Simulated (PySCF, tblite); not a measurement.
# C₃H₈BrClSi: geometry, infrared bands and NMR shifts

Aim: predict the infrared bands and NMR shifts of C₃H₈BrClSi (`C[Si@H](Br)CCCl`).

The runs use tblite 0.8.0 and PySCF 2.14.0, with density-fitted response routines of our own; the level of theory stands in each step. All values are computed, except where a source is named. Atoms count from 0, in the outputs and in this text.

**1. Starting geometry**

14 atoms, charge 0, multiplicity 1; geometry from: force field or distance geometry start.

Bonds of the start (Å): C0–Si1 1.84, Si1–Br2 2.23, Si1–C3 1.88, C3–C4 1.52, C4–Cl5 1.77, C0–H6 1.10, C0–H7 1.10, C0–H8 1.10, Si1–H9 1.47, C3–H10 1.09, C3–H11 1.11, C4–H12 1.09, C4–H13 1.11.

**2. Relaxing the molecule with GFN2-xTB**

Job settings and geometry (Å):

```
{"job": {"kind": "relax", "xc": "GFN2-xTB", "basis": "xTB"}, "charge": 0, "multiplicity": 1}
C     -2.235000     0.592300    -0.289200
Si    -0.693100    -0.304100    -0.726100
Br    -1.008400    -2.481800    -0.382800
C      0.751300     0.258000     0.329100
C      2.090000    -0.376900    -0.024800
Cl     3.376500     0.288400     0.997300
H     -3.081400     0.260500    -0.909000
H     -2.121400     1.676400    -0.443600
H     -2.512300     0.439600     0.761600
H     -0.358600    -0.101300    -2.142900
H      0.822800     1.339700     0.248700
H      0.518400     0.033300     1.390200
H      2.082600    -1.459200     0.118900
H      2.367700    -0.165400    -1.074300
```

On the command line:

```bash
$ OMP_NUM_THREADS=1 python probes_run.py task.json out
```

The driver reads the jobs from task.json and runs them one after another.

Output:

```text
step      E/eV     max force
  0    -568.81609    1.577
  1    -568.86700    0.275
  2    -568.87190    0.259
  3    -568.87835    0.253
  4    -568.88419    0.264
  5    -568.88865    0.202
  6    -568.89081    0.129
  7    -568.89223    0.139
  8    -568.89377    0.150
  9    -568.89550    0.174
 10    -568.89669    0.108
 11    -568.89717    0.041
 12    -568.89736    0.033
 13    -568.89753    0.040
 14    -568.89769    0.036
 15    -568.89781    0.028
 16    -568.89789    0.024
 17    -568.89796    0.029
 18    -568.89805    0.032
 19    -568.89814    0.029
 20    -568.89825    0.033
 21    -568.89836    0.030
 22    -568.89850    0.034
 23    -568.89864    0.031
 24    -568.89878    0.031
 25    -568.89888    0.027
 26    -568.89899    0.028
 27    -568.89910    0.028
 28    -568.89921    0.023
 29    -568.89931    0.022
 30    -568.89939    0.022
 31    -568.89947    0.023
 32    -568.89954    0.018
 33    -568.89959    0.020
 34    -568.89965    0.021
 35    -568.89971    0.024
 36    -568.89980    0.032
 37    -568.89991    0.035
 38    -568.90002    0.025
 39    -568.90011    0.028
 40    -568.90018    0.022
 41    -568.90024    0.023
 42    -568.90029    0.017
 43    -568.90032    0.011
 44    -568.90034    0.011
 45    -568.90036    0.013
 46    -568.90038    0.014
 47    -568.90042    0.016
 48    -568.90045    0.016
 49    -568.90048    0.014
 50    -568.90051    0.015
 51    -568.90054    0.018
 52    -568.90060    0.027
 53    -568.90067    0.027
 54    -568.90074    0.021
 55    -568.90079    0.016
 56    -568.90084    0.024
 57    -568.90091    0.037
 58    -568.90101    0.042
 59    -568.90112    0.030
 60    -568.90120    0.026
 61    -568.90127    0.020
 62    -568.90132    0.027
 63    -568.90138    0.023
 64    -568.90142    0.019
 65    -568.90146    0.022
 66    -568.90151    0.027
 67    -568.90159    0.039
 68    -568.90167    0.036
 69    -568.90173    0.018
 70    -568.90175    0.013
 71    -568.90176    0.011
 72    -568.90178    0.017
 73    -568.90181    0.020
 74    -568.90184    0.017
 75    -568.90187    0.014
 76    -568.90189    0.013
 77    -568.90191    0.013
 78    -568.90192    0.011
 79    -568.90193    0.004
```

Relaxation path: (not every step is listed)

```csv
step,energy from step 0 (eV),largest force (eV/Å)
0,0.0000,1.5771
1,-0.0509,0.2748
2,-0.0558,0.2586
3,-0.0623,0.2529
4,-0.0681,0.2641
5,-0.0726,0.2023
6,-0.0747,0.1289
7,-0.0761,0.1386
8,-0.0777,0.1496
14,-0.0816,0.0355
20,-0.0822,0.0330
26,-0.0829,0.0282
32,-0.0834,0.0181
38,-0.0839,0.0254
44,-0.0842,0.0112
50,-0.0844,0.0148
56,-0.0847,0.0239
62,-0.0852,0.0273
68,-0.0856,0.0363
74,-0.0857,0.0166
75,-0.0858,0.0143
76,-0.0858,0.0131
77,-0.0858,0.0135
78,-0.0858,0.0112
79,-0.0858,0.0042
```

Distances of close pairs at the start and the end, largest changes first:

| bond | before (Å) | after (Å) | change (Å) |
| --- | --- | --- | --- |
| C0–Si1 | 1.836 | 1.890 | +0.054 |
| Si1–C3 | 1.875 | 1.902 | +0.027 |
| C4–Cl5 | 1.773 | 1.793 | +0.020 |
| C3–H11 | 1.109 | 1.092 | -0.017 |
| C4–H13 | 1.106 | 1.090 | -0.016 |
| C0–H7 | 1.101 | 1.086 | -0.015 |
| C0–H6 | 1.100 | 1.086 | -0.014 |
| C3–C4 | 1.523 | 1.513 | -0.010 |

The next job starts from the end point, and lists it.

**3. Harmonic vibrations with GFN2-xTB**

Job settings and geometry (Å):

```
{"job": {"kind": "ir", "xc": "GFN2-xTB", "basis": "xTB"}, "charge": 0, "multiplicity": 1}
C     -2.285844     0.577228    -0.256851
Si    -0.664431    -0.234854    -0.790323
Br    -0.885294    -2.439575    -0.515977
C      0.781854     0.331764     0.307968
C      2.062901    -0.415548     0.008456
Cl     3.405025     0.182315     1.035639
H     -3.121073     0.192701    -0.835439
H     -2.252681     1.653098    -0.398978
H     -2.500111     0.387129     0.792419
H     -0.367789    -0.075850    -2.210873
H      0.946613     1.400110     0.161131
H      0.529328     0.195946     1.362020
H      1.968576    -1.481275     0.218306
H      2.382249    -0.273663    -1.024119
```

Output:

```text
mode    cm-1     km/mol
  1      48.8      2.79
  2      64.5      3.86
  3      92.2      3.34
  4     109.5      0.43
  5     137.6      3.92
  6     181.2      8.75
  7     236.5      6.34
  8     275.2     11.39
  9     393.0     11.50
 10     618.2    106.53
 11     649.5    130.48
 12     702.6     38.21
 13     730.5     49.41
 14     749.6     40.14
 15     779.6     74.13
 16     824.6    132.83
 17     843.2    200.48
 18     899.3     62.56
 19    1069.2     34.72
 20    1107.3     10.75
 21    1217.5     18.38
 22    1251.7      6.44
 23    1285.8     63.00
 24    1376.8     23.53
 25    1447.5      0.22
 26    1467.3      0.19
 27    1471.2      5.69
 28    1474.4      1.75
 29    2290.7    230.35
 30    2964.9     10.47
 31    2979.3      8.08
 32    2980.1     10.53
 33    2988.9     12.96
 34    3024.4     18.91
 35    3040.5     26.65
 36    3044.8      5.88
```

The strongest bands and the atoms that carry them (share of the mass-weighted mode):

```
cm⁻¹  km/mol                                   atoms
 618   106.5                                 H9 81 %
 650   130.5                                 H9 87 %
 780    74.1              C0 38 %, Si1 35 %, H8 11 %
 825   132.8               H7 32 %, H8 32 %, C0 16 %
 843   200.5     H6 38 %, Si1 15 %, C0 14 %, H8 10 %
 899    62.6  H13 18 %, H12 18 %, H10 16 %, H11 16 %
1286    63.0   H12 27 %, H13 20 %, H10 16 %, C3 13 %
2291   230.3                                 H9 97 %
```

**4. Shielding tensors: PBE0/pcSseg-1**

Settings changed since step 3:

```diff
@@ -1,2 +1,2 @@
-{"job": {"kind": "ir", "xc": "GFN2-xTB", "basis": "xTB"}, "charge": 0, "multiplicity": 1}
+{"job": {"kind": "nmr", "xc": "PBE0", "basis": "pcSseg-1"}, "charge": 0, "multiplicity": 1}
 C     -2.285844     0.577228    -0.256851
```

With the program's defaults for keys left out, this is: GIAO PBE0/pcSseg-1 NMR shielding, non-relativistic, gas phase.

Output:

```text
coarse grid: 55376 points
cycle   1  E = -3441.9647928548  dE = -8.474e-01  |g| = 7.787e-01  |ddm| = 3.383e+00
cycle   2  E = -3441.9668466420  dE = -2.054e-03  |g| = 5.169e-01  |ddm| = 7.897e-01
cycle   3  E = -3442.0117437350  dE = -4.490e-02  |g| = 1.407e-01  |ddm| = 5.095e-01
cycle   4  E = -3442.0165117806  dE = -4.768e-03  |g| = 2.777e-02  |ddm| = 1.365e-01
cycle   5  E = -3442.0166543160  dE = -1.425e-04  |g| = 7.469e-03  |ddm| = 2.607e-02
cycle   6  E = -3442.0166683882  dE = -1.407e-05  |g| = 1.477e-03  |ddm| = 7.833e-03
cycle   7  E = -3442.0166688549  dE = -4.667e-07  |g| = 4.262e-04  |ddm| = 1.820e-03
final grid: 113352 points
cycle   8  E = -3442.0166821550  dE = -4.834e-09  |g| = 4.700e-04  |ddm| = 1.383e-03
cycle   9  E = -3442.0166821220  dE =  3.295e-08  |g| = 5.819e-04  |ddm| = 1.180e-03
cycle  10  E = -3442.0166822145  dE = -9.253e-08  |g| = 5.242e-05  |ddm| = 6.632e-04
cycle  11  E = -3442.0166822151  dE = -5.957e-10  |g| = 4.685e-06  |ddm| = 5.326e-05
converged SCF energy = -3442.0166822151

GIAO shielding tensors (ppm)
atom      isotropic    diamagn.    paramagn.     s11        s22        s33       span
  0 C      183.765     253.508     -69.743    173.440    182.169    195.686     22.246
  1 Si     335.990     878.800    -542.810    286.432    360.175    361.363     74.931
  2 Br    2711.402    3125.915    -414.513   2635.127   2650.690   2848.389    213.263
  3 C      158.422     255.242     -96.820    139.249    155.259    180.758     41.510
  4 C      138.871     244.430    -105.560    106.365    135.196    175.050     68.685
  5 Cl     817.467    1144.542    -327.075    607.525    758.571   1086.306    478.781
  6 H       30.977      28.212       2.765     25.940     28.887     38.105     12.165
  7 H       31.393      30.187       1.206     26.330     28.353     39.496     13.166
  8 H       31.036      30.769       0.268     27.007     29.330     36.772      9.764
  9 H       26.392      28.745      -2.353     22.891     24.103     32.183      9.292
 10 H       30.402      31.937      -1.535     25.263     30.767     35.177      9.914
 11 H       30.226      32.354      -2.129     26.191     30.836     33.649      7.458
 12 H       27.724      28.746      -1.021     19.706     28.397     35.071     15.365
 13 H       28.135      28.415      -0.280     21.339     30.103     32.963     11.624
```

Run time: 26 s. Hardware: 1 thread of Arm Neoverse V2, shared host; peak memory 0.88 GiB.

Shifts follow as δ = σ(reference) − σ, with reference shieldings (ppm) from runs at the same level and on the same kind of geometry: ¹H TMS 31.72, ¹³C TMS 186.9, ²⁹Si TMS 349.2, ³⁵Cl HCl 950, ⁷⁹Br HBr 2622. The references are single molecules in the gas phase. Atoms listed in one row are averaged.

```csv
atoms,environment,σ (ppm),δ (ppm),δ scaled to CDCl3
C4,sp3 CH2 bonded to Cl,138.9,48.1,45.0
C3,sp3 CH2 bonded to Si,158.4,28.5,25.9
C0,methyl carbon bonded to Si,183.8,3.2,1.2
H9,"hydrogen on a silicon bonded to 2 C, Br",26.39,5.32,–
H12,hydrogen on an sp3 CH2 bonded to Cl,27.72,3.99,3.87
H13,hydrogen on an sp3 CH2 bonded to Cl,28.13,3.58,3.48
H11,hydrogen on an sp3 CH2 bonded to Si,30.23,1.49,1.51
H10,hydrogen on an sp3 CH2 bonded to Si,30.40,1.31,1.34
"H6, H7, H8",hydrogen on a methyl carbon bonded to Si,31.14,0.58,0.65
Si1,"silicon bonded to 2 C, Br, H",336.0,13.2,–
Br2,bromine bonded to Si,2711,-89,–
Cl5,chlorine bonded to C,817,132,–
```

The scaled column applies a straight-line fit of computed shieldings to shifts measured in CDCl3, with any fitted terms for Cl, Br or S neighbours (root-mean-square error 0.16 ppm for H, 1.9 ppm for C).

Charges from the same density, by scheme (e):

```csv
atoms,Mulliken,IAO,Hirshfeld,ESP fit
C0,-0.62,-0.72,-0.21,-0.58
Si1,0.86,0.88,0.37,0.40
Br2,-0.39,-0.28,-0.12,-0.20
C3,-0.53,-0.55,-0.17,-0.02
C4,-0.22,-0.23,-0.03,-0.28
Cl5,-0.16,-0.13,-0.09,-0.16
```

Mayer bond orders: C0–Si1 0.98, Si1–Br2 0.91, Si1–C3 0.89, C3–C4 1.03, C4–Cl5 0.98.

**5. Outcome**

```
                                                              quantity                                   value
                             strongest single infrared mode (GFN2-xTB)                   2291 cm⁻¹, 230 km/mol
                                          zero-point energy (GFN2-xTB)                           64.1 kcal/mol
                                ¹³C shifts against TMS (PBE0/pcSseg-1)                     48.1, 28.5, 3.2 ppm
¹H shifts against TMS (PBE0/pcSseg-1, means over atoms taken as alike)  5.32, 3.99, 3.58, 1.49, 1.31, 0.58 ppm
                               ²⁹Si shifts against TMS (PBE0/pcSseg-1)                                13.2 ppm
                               ⁷⁹Br shifts against HBr (PBE0/pcSseg-1)                                 -89 ppm
                               ³⁵Cl shifts against HCl (PBE0/pcSseg-1)                                 132 ppm
```

The optimisation took 79 steps and gained 0.086 eV; among the close pairs (by a distance rule), C0–Si1 changed most, from 1.836 to 1.890 Å. No mode is imaginary among the 36: a minimum at this level. The strongest single mode, at 2291 cm⁻¹, moves mainly H9. GFN2-xTB is a fitted tight-binding method: band positions and strengths are rough. Its intensities can rank the bands wrongly. The most deshielded carbon is C4 (sp3 CH2 bonded to Cl), at 48.1 ppm: deshielded by the electronegative neighbour. At PBE0/pcSseg-1: Shielding is most anisotropic at Cl5 (span 479 ppm, paramagnetic term -327 ppm). Spin-orbit coupling is left out, which matters for shieldings and couplings at and beside the heavy atoms.
